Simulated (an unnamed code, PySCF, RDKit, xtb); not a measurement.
# InHSeO: from the formula to a structure, part 2 of 2

Task: start from the formula InHSeO, draw up candidate structures, narrow them down in stages, and characterise the one that lies lowest at 298.15 K.

xtb, the unnamed code and PySCF; isolated molecules.

### 12 Density, orbitals and dipole (PBE0/def2-TZVPD)

The input, input.yaml:

```yaml
crystal:
  periodic: [false, false, false]
  atoms:
    - {symbol: In, position_ang: [0.089307, -0.178820, -0.089445]}
    - {symbol: O, position_ang: [0.867013, 1.646355, -0.176296]}
    - {symbol: Se, position_ang: [-0.772900, -2.352351, -0.088302]}
    - {symbol: H, position_ang: [0.606870, 2.188856, 0.584153]}
basis:
  gaussian:
    orbitals: def2-TZVPD
magnetization:
  spin_polarized: false
  initial_magnetization: 0
hamiltonian:
  xc: pbe0
output: {forces: true, orbitals: {seedname: orbitals}}
```

The run is started by

```console
$ dft run input.yaml --threads 1 --pin off --max-ram 2610MiB --events-out events.jsonl --progress --plain --runs-dir runs
```

Standard output, cut to the lines that bear on the results:

```text
Warning: RAYON_NUM_THREADS=1 ignored (pool sized by the plan → 1); use --threads N
Functional definition: PBE0
  name "PBE0"
[...]
1201 factors; their error is unknown
[...]
mean field -72579.19460696 eV, -2667.2362058608 hartree, gradient 2.5e-5 eV, S^2 0.000000; 0 other end points of the search recorded, 0 dependent functions left out
[...]
reference -72579.19464772 eV, -2667.2362073586 hartree; 32, 32 occupied and 130, 130 virtual orbitals, 1201 factors
Total energy: -72579.19464772 eV, -2667.2362073586 hartree
Atom 0 at     0.089307    -0.178820    -0.089445 Å, force     0.039534     0.055073    -0.028306 eV/Å
Atom 1 at     0.867013     1.646355    -0.176296 Å, force    -0.368544    -0.413887     0.327255 eV/Å
Atom 2 at    -0.772900    -2.352351    -0.088302 Å, force     0.217771     0.540988    -0.005366 eV/Å
Atom 3 at     0.606870     2.188856     0.584153 Å, force     0.111239    -0.182173    -0.293583 eV/Å
Dipole moment:     0.103124     0.617775     0.226824 e Å
```

It took 7.8 s on 1 thread of Arm Neoverse V2, shared host.

### 13 Frequencies after a tight-binding relaxation (GFN2-xTB)

The input, start.xyz:

```xyz
4
c526
In     0.089307    -0.178820    -0.089445
O      0.867013     1.646355    -0.176296
Se    -0.772900    -2.352351    -0.088302
H      0.606870     2.188856     0.584153
```

The run is started by

```console
$ xtb start.xyz --gfn 2 --ohess tight
```

Standard output, cut to the lines that bear on the results:

```text
* xtb version 6.7.1
[...]
          :  # basis functions                  25          :
[...]
          :  # electrons                        16          :
[...]
          :  Hamiltonian                  GFN2-xTB          :
[...]
          :  net charge                          0          :
          :  unpaired electrons                  0          :
[...]
   *** convergence criteria satisfied after 12 iterations ***
[...]
   *** GEOMETRY OPTIMIZATION CONVERGED AFTER 12 ITERATIONS ***
[...]
   *** convergence criteria satisfied after 3 iterations ***
[...]
         ::                     SUMMARY                     ::
         :::::::::::::::::::::::::::::::::::::::::::::::::::::
         :: total energy              -9.012495140716 Eh    ::
         :: gradient norm              0.000640059701 Eh/a0 ::
         :: HOMO-LUMO gap              0.914386172331 eV    ::
         ::.................................................::
         :: SCC energy                -9.038811368157 Eh    ::
         :: -> isotropic ES            0.038494381083 Eh    ::
         :: -> anisotropic ES          0.003308905367 Eh    ::
         :: -> anisotropic XC          0.005728101635 Eh    ::
         :: -> dispersion             -0.001895174046 Eh    ::
         :: repulsion energy           0.026316227441 Eh    ::
         :: add. restraining           0.000000000000 Eh    ::
         :: total charge               0.000000000438 e     ::
         :::::::::::::::::::::::::::::::::::::::::::::::::::::
[...]
         8        2.0000           -0.3765332             -10.2460 (HOMO)
         9                         -0.3429302              -9.3316 (LUMO)
[...]
     #   Z          covCN         q      C6AA      α(0)
     1  49          1.620     0.377   365.420    42.987
Molecule has the following symmetry elements: (sigma)
It seems to be the Cs point group
     2   8          1.557    -0.506    23.097     6.484
     3  34          0.867    -0.188   232.726    26.736
     4   1          0.809     0.317     0.671     1.286
[...]
          | TOTAL ENERGY               -9.012495140716 Eh   |
          | TOTAL ENTHALPY             -8.994782972875 Eh   |
          | TOTAL FREE ENERGY          -9.031451669340 Eh   |
          | GRADIENT NORM               0.000640086642 Eh/α |
[...]
```

### 14 Electronic excitations (TD-B3LYP/def2-SVPD)

An in-house driver calls PySCF's response routines at TD-B3LYP/def2-SVPD; it has no typed input.

Standard output:

```text
coarse grid: 23072 points
cycle   1  E = -2665.3878654509  dE = -1.997e+01  |g| = 2.602e+00  |ddm| = 1.339e+01
cycle   2  E = -2608.5742339371  dE =  5.681e+01  |g| = 1.143e+01  |ddm| = 1.454e+01
cycle   3  E = -2666.8307668932  dE = -5.826e+01  |g| = 1.169e+00  |ddm| = 1.239e+01
cycle   4  E = -2667.1254666775  dE = -2.947e-01  |g| = 8.220e-01  |ddm| = 2.708e+00
cycle   5  E = -2667.3036754813  dE = -1.782e-01  |g| = 1.514e-01  |ddm| = 1.218e+00
cycle   6  E = -2667.3113793250  dE = -7.704e-03  |g| = 7.946e-02  |ddm| = 3.090e-01
cycle   7  E = -2667.3127107875  dE = -1.331e-03  |g| = 3.676e-02  |ddm| = 1.012e-01
cycle   8  E = -2667.3129970453  dE = -2.863e-04  |g| = 6.763e-03  |ddm| = 4.086e-02
cycle   9  E = -2667.3130081926  dE = -1.115e-05  |g| = 1.520e-03  |ddm| = 1.050e-02
cycle  10  E = -2667.3130090647  dE = -8.721e-07  |g| = 3.681e-04  |ddm| = 2.924e-03
final grid: 43704 points
cycle  11  E = -2667.3130779911  dE =  1.652e-07  |g| = 8.495e-04  |ddm| = 1.688e-03
cycle  12  E = -2667.3130765011  dE =  1.490e-06  |g| = 2.308e-03  |ddm| = 4.165e-03
cycle  13  E = -2667.3130782571  dE = -1.756e-06  |g| = 1.101e-04  |ddm| = 2.822e-03
cycle  14  E = -2667.3130782620  dE = -4.846e-09  |g| = 5.515e-05  |ddm| = 2.186e-04
cycle  15  E = -2667.3130782626  dE = -6.785e-10  |g| = 1.951e-06  |ddm| = 5.860e-05
converged SCF energy = -2667.3130782626

Static polarisability (au): isotropic 77.147, principal 59.541 60.353 111.547

Singlet excitations
state   eV       nm        f      main configurations
  1   2.4912    497.7   0.00964   H->L 1.00
  2   2.5455    487.1   0.01283   H-1->L 0.99
  3   3.7509    330.5   0.00024   H->L+1 0.93
  4   3.9518    313.7   0.00058   H-1->L+1 0.58, H->L+2 0.42
  5   4.0202    308.4   0.00000   H-1->L+2 0.93
  6   4.4941    275.9   0.00935   H->L+2 0.42, H-2->L 0.29, H-1->L+1 0.27
  7   5.0740    244.4   0.01549   H-3->L 0.99
  8   5.8161    213.2   0.00061   H->L+3 0.99

Triplet excitations (Tamm-Dancoff, eV): 2.0465 2.0845 3.3512
```

The roots found:

```
excited state  energy (eV)  strength
            1        2.491    0.0096
            2        2.546    0.0128
            3        3.751    0.0002
            4        3.952    0.0006
            5        4.020    0.0000
            6        4.494    0.0094
            7        5.074    0.0155
            8        5.816    0.0006
```

### 15 The cation at the same geometry (PBE0/def2-TZVPD)

The input, input.yaml:

```yaml
basis:
  gaussian:
    orbitals: def2-TZVPD
crystal:
  periodic: [false, false, false]
  atoms:
    - symbol: In
      position_ang: [0.089307, -0.178820, -0.089445]
    - symbol: O
      position_ang: [0.867013, 1.646355, -0.176296]
    - symbol: Se
      position_ang: [-0.772900, -2.352351, -0.088302]
    - symbol: H
      position_ang: [0.606870, 2.188856, 0.584153]
total_charge: 1
magnetization:
  spin_polarized: true
  initial_magnetization: 1
hamiltonian:
  xc: {name: PBE0}
```

The run is started by

```console
$ dft run input.yaml --threads 1 --pin off --max-ram 2610MiB --events-out events.jsonl --progress --plain --runs-dir runs
```

Standard output:

```text
Warning: RAYON_NUM_THREADS=1 ignored (pool sized by the plan → 1); use --threads N
[... 2 set-up lines as earlier in the session ...]
  parameter a = 0.25
  parameter kappa = 0.804
  parameter beta = 0.06672455060314922
  exchange = (1 - a)*pbe_x(kappa = kappa, mu = beta*pi^2/3) + a*exact_x
  correlation = pbe_c(beta = beta)
1201 factors; their error is unknown
mean field evaluation 1: about -72554.2973 eV, gradient 6.8e1 eV
mean field evaluation 2: about -72386.0704 eV, gradient 1.5e2 eV
mean field evaluation 4: about -72567.9607 eV, gradient 2.2e1 eV
mean field evaluation 8: about -72570.1964 eV, gradient 2.6e-1 eV
mean field evaluation 16: about -72570.5258 eV, gradient 1.0e-2 eV
mean field evaluation 32: about -72570.5242 eV, gradient 6.3e-2 eV
mean field -72570.52613274 eV, -2666.9176453089 hartree, gradient 8.1e-6 eV, S^2 0.754800; 2 other end points of the search recorded, 0 dependent functions left out
reference -72570.52616681 eV, -2666.9176465607 hartree; 32, 31 occupied and 130, 131 virtual orbitals, 1201 factors
Total energy: -72570.52616681 eV, -2666.9176465607 hartree
```

It took 33 s on 1 thread of Arm Neoverse V2, shared host; peak memory 0.74 GiB.

Difference from the parent: 8.67 eV.

### 16 The anion at the same geometry (PBE0/def2-TZVPD)

The input, input.yaml:

```yaml
crystal:
  periodic: [false, false, false]
  atoms:
    - {symbol: In, position_ang: [0.089307, -0.178820, -0.089445]}
    - {symbol: O, position_ang: [0.867013, 1.646355, -0.176296]}
    - {symbol: Se, position_ang: [-0.772900, -2.352351, -0.088302]}
    - {symbol: H, position_ang: [0.606870, 2.188856, 0.584153]}
basis:
  gaussian: {orbitals: def2-TZVPD}
scf: {lower_state_search: "off"}
hamiltonian: {xc: {name: PBE0}}
total_charge: -1
magnetization: {spin_polarized: true, initial_magnetization: 1}
```

The run is started by

```console
$ dft run input.yaml --threads 1 --pin off --max-ram 2610MiB --events-out events.jsonl --progress --plain --runs-dir runs
```

Standard output, cut to the lines that bear on the results:

```text
Warning: RAYON_NUM_THREADS=1 ignored (pool sized by the plan → 1); use --threads N
[... 2 set-up lines as earlier in the session ...]
[...]
1201 factors; their error is unknown
[...]
mean field -72580.27229552 eV, -2667.2758101849 hartree, gradient 9.3e-6 eV, S^2 0.753790; 0 other end points of the search recorded, 0 dependent functions left out
reference -72580.27232994 eV, -2667.2758114499 hartree; 33, 32 occupied and 129, 130 virtual orbitals, 1201 factors
Total energy: -72580.27232994 eV, -2667.2758114499 hartree
Checks for a lower state left out: stability, starts, cluster_reference, orbital_swaps, neighbouring_geometries, increment
```

It took 7.8 s on 1 thread of Arm Neoverse V2, shared host.

Parent less the species with the added electron: 1.08 eV.

### 17 The triplet at the same geometry (PBE0/def2-TZVPD)

Edit input.yaml of step 16 so:

```diff
@@ -8,6 +8,8 @@
 basis:
-  gaussian: {orbitals: def2-TZVPD}
-scf: {lower_state_search: "off"}
-hamiltonian: {xc: {name: PBE0}}
-total_charge: -1
-magnetization: {spin_polarized: true, initial_magnetization: 1}
+  gaussian:
+    orbitals: def2-TZVPD
+magnetization:
+  spin_polarized: true
+  initial_magnetization: 2
+hamiltonian:
+  xc: pbe0
```

The run is started by

```console
$ dft run input.yaml --threads 1 --pin off --max-ram 2610MiB --events-out events.jsonl --progress --plain --runs-dir runs
```

Standard output, cut to the lines that bear on the results:

```text
Warning: RAYON_NUM_THREADS=1 ignored (pool sized by the plan → 1); use --threads N
[... 7 set-up lines as earlier in the session ...]
1201 factors; their error is unknown
mean field evaluation 1: about -72569.4317 eV, gradient 4.5e1 eV
mean field evaluation 2: about -72464.7662 eV, gradient 1.3e2 eV
mean field evaluation 4: about -72575.9932 eV, gradient 1.2e1 eV
mean field evaluation 8: about -72576.5780 eV, gradient 9.9e-2 eV
mean field evaluation 16: about -72576.9105 eV, gradient 6.2e-3 eV
mean field evaluation 32: about -72576.7934 eV, gradient 3.6e0 eV
mean field -72576.91065123 eV, -2667.1522720357 hartree, gradient 6.9e-6 eV, S^2 2.006081; 6 other end points of the search recorded, 0 dependent functions left out
reference -72576.91070396 eV, -2667.1522739735 hartree; 33, 31 occupied and 129, 131 virtual orbitals, 1201 factors
Total energy: -72576.91070396 eV, -2667.1522739735 hartree
```

It took 38 s on 1 thread of Arm Neoverse V2, shared host; peak memory 0.74 GiB.

It lies 2.28 eV above the singlet.

### 18 Stability of the closed-shell solution (PBE0/def2-SVP)

The input, job.py:

```python
from pyscf import gto, dft

mol = gto.M(
    atom='In 0.089307 -0.178820 -0.089445; O 0.867013 1.646355 -0.176296; Se -0.772900 -2.352351 -0.088302; H 0.606870 2.188856 0.584153',
    basis='def2-svp',
    ecp={'In': 'def2-svp'},
    max_memory=1860,
    verbose=3,
)

ks = dft.RKS(mol)
ks.xc = 'pbe0'
ks = ks.density_fit(auxbasis='def2-universal-jkfit')
ks.max_cycle = 100
ks.grids.level = 3
ks.kernel()
if not ks.converged:
    ks = ks.newton().run(ks.mo_coeff, ks.mo_occ)

etot = ks.e_tot
print('Final energy', etot)
mo_i, mo_e, stable_i, stable_e = ks.stability(internal=True, external=True, return_status=True)
print('stable: internal', stable_i, 'external', stable_e)
```

The run is started by

```console
$ OMP_NUM_THREADS=1 python job.py
```

Standard output:

```text
converged SCF energy = -2666.83098444286
Final energy -2666.830984442862
<class 'pyscf.df.df_jk.DFRKS'> wavefunction is stable in the internal stability analysis
<class 'pyscf.df.df_jk.DFRKS'> wavefunction is stable in the real -> complex stability analysis
<class 'pyscf.df.df_jk.DFRKS'> wavefunction is stable in the RHF/RKS -> UHF/UKS stability analysis
stable: internal True external True
```

### 19 What came out

The summary covers parts 1 to 2.

| quantity | value |
| --- | --- |
| lowest structure found | [OH][In][Se] ‡, singlet |
| next finalist | [OH][Se][In] ‡, singlet, 12.1 kcal/mol higher in G |
| share at equilibrium, among the finalists | 100.0 % |
| funnel | 28 starts, 11 minima at GFN2-xTB, 8 screening runs, 4 relaxed, 3 ranked |
| harmonic wavenumbers, lowest and highest (B3LYP-D3(BJ)/def2-SVP) | 97 and 3802 cm⁻¹ |
| rotational constants, same geometry | 22.18, 0.04289, 0.04281 cm⁻¹ |
| dipole moment (PBE0/def2-TZVPD) | 3.20 D |
| HOMO energy (PBE0/def2-TZVPD) | -6.72 eV |
| LUMO energy (PBE0/def2-TZVPD) | -2.69 eV |
| HOMO–LUMO gap (PBE0/def2-TZVPD) | 4.03 eV |
| lowest excitation (TD-B3LYP/def2-SVPD) | 2.49 eV (f = 0.010) |
| strongest of the states computed, same level | 5.07 eV (f = 0.015) |
| lowest triplet excitation, same level, Tamm-Dancoff | 2.05 eV |
| vertical ionisation energy | 8.67 eV |
| vertical electron affinity | 1.08 eV |
| vertical triplet less singlet | +2.28 eV |

What this shows: The search ends on `[OH][In][Se]` ‡. The margin of 12.1 kcal/mol over the next finalist is beyond the usual error of the last level; it says nothing of structures that weren't ranked. B3LYP-D3(BJ)/def2-SVP, HF/def2-TZVPP and MP2/def2-TZVPP already put its bonding pattern lowest among the structures in one piece. Spin-orbit coupling, which matters for elements this heavy, is left out. The search is not exhaustive (a finite list of starts, one conformer a finalist), so a lower isomer can't be ruled out.

‡ marks the bonded skeleton alone, with all bonds drawn single: no Lewis structure was assigned that passes a check against the bond lengths.
